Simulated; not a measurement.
Debugging energies of removing a hydrogen of C2H6FN, SMILES CNCF (the Python package of the program (0.2.0)).

Input file `c2h6fn.xyz`:
```text
10

C    -0.68950    0.86290    0.28250
N     0.60520    0.43120   -0.02020
C     0.61240   -1.01480   -0.04090
F    -0.03270   -1.43840   -1.07280
H    -1.45950    0.55350   -0.49200
H    -1.06550    0.60220    1.26360
H    -0.72050    2.00440    0.26450
H     0.89800    0.75410   -0.96610
H     0.26460   -1.43750    0.94150
H     1.67060   -1.36880   -0.15700
```

`bde.py`
```python
"""Cost of removing each kind of hydrogen from C2H6FN, fragments frozen."""

import dft as az


def energy_of(molecule, charge=0, unpaired=0):
    calc = molecule.calculation().functional("pbe0", dispersion="d3bj")
    if charge:
        calc = calc.charge(charge)
    if unpaired:
        calc = calc.spin("collinear", total=unpaired)
    return calc.run(threads=1, pin="off").report["free_energy_ev"]

def without(molecule, index):
    rest = az.Crystal.molecule()
    for i, site in enumerate(molecule.cartesian_sites):
        if i != index:
            rest = rest.atom(site.symbol, site.position_ang)
    return rest

system = az.Crystal.molecule_from_extxyz("c2h6fn.xyz")

whole = energy_of(system, 0)
hydrogen = energy_of(az.Crystal.molecule().atom("H", (0, 0, 0)), 0, 1)
print(f"E(molecule) = {whole:.5f} eV, E(H) = {hydrogen:.5f} eV")
for index in [6, 7, 9]:
    radical = energy_of(without(system, index), 0, 1)
    print(f"H{index}: homolysis {23.060548 * (radical + hydrogen - whole):.1f} kcal/mol")
    anion = energy_of(without(system, index), -1)
    print(f"H{index}: loss of a proton {23.060548 * (anion - whole):.1f} kcal/mol")
```

`python bde.py` gives:
```text
Traceback (most recent call last):
  File "bde.py", line 23, in <module>
    whole = energy_of(system, 0)
  File "bde.py", line 12, in energy_of
    return calc.run(threads=1, pin="off").report["free_energy_ev"]
           ~~~~~~~~^^^^^^^^^^^^^^^^^^^^^^
  ...
dft.RefusalError: crystal.periodic: [false, false, false] — plane waves serve no molecule in free space; run it in a periodic box (the manual's SCF settings, § Molecules in a box). Leave crystal.periodic out and type crystal.lattice, kpoints, scf.occupations.method, an open shell's moments and, for an ion, output.charged_corrections. Or set basis.gaussian
```
(Library frames cut from the traceback.)

What is wrong, and how is it mended?

The fault: no basis is stated. Mended:

```diff
--- before
+++ after
@@ -6,3 +6,3 @@
 def energy_of(molecule, charge=0, unpaired=0):
-    calc = molecule.calculation().functional("pbe0", dispersion="d3bj")
+    calc = molecule.calculation().basis(gaussian="6-31G*").functional("pbe0", dispersion="d3bj")
     if charge:
```

With that change:

`python bde.py` gives:
```text
E(molecule) = -6370.96935 eV, E(H) = -13.58146 eV
H6: homolysis 107.0 kcal/mol
H6: loss of a proton 448.7 kcal/mol
H7: homolysis 100.7 kcal/mol
H7: loss of a proton 411.1 kcal/mol
H9: homolysis 103.0 kcal/mol
H9: loss of a proton 454.2 kcal/mol
```

Caveats:
- Total energies depend on the basis set; only differences at equal settings carry meaning.
- The geometry is a force-field or estimated start, not a minimum of this method, and the basis set is short of its limit. All parts are taken at fixed geometry, without zero-point energy.
- Anions want diffuse functions, which this basis lacks.
- The whole script took 16 s on 1 thread of Arm Neoverse V1, with other jobs on the host, peak memory 0.22 GiB.

(Lines on the test bed's own set-up are left out of the output.)
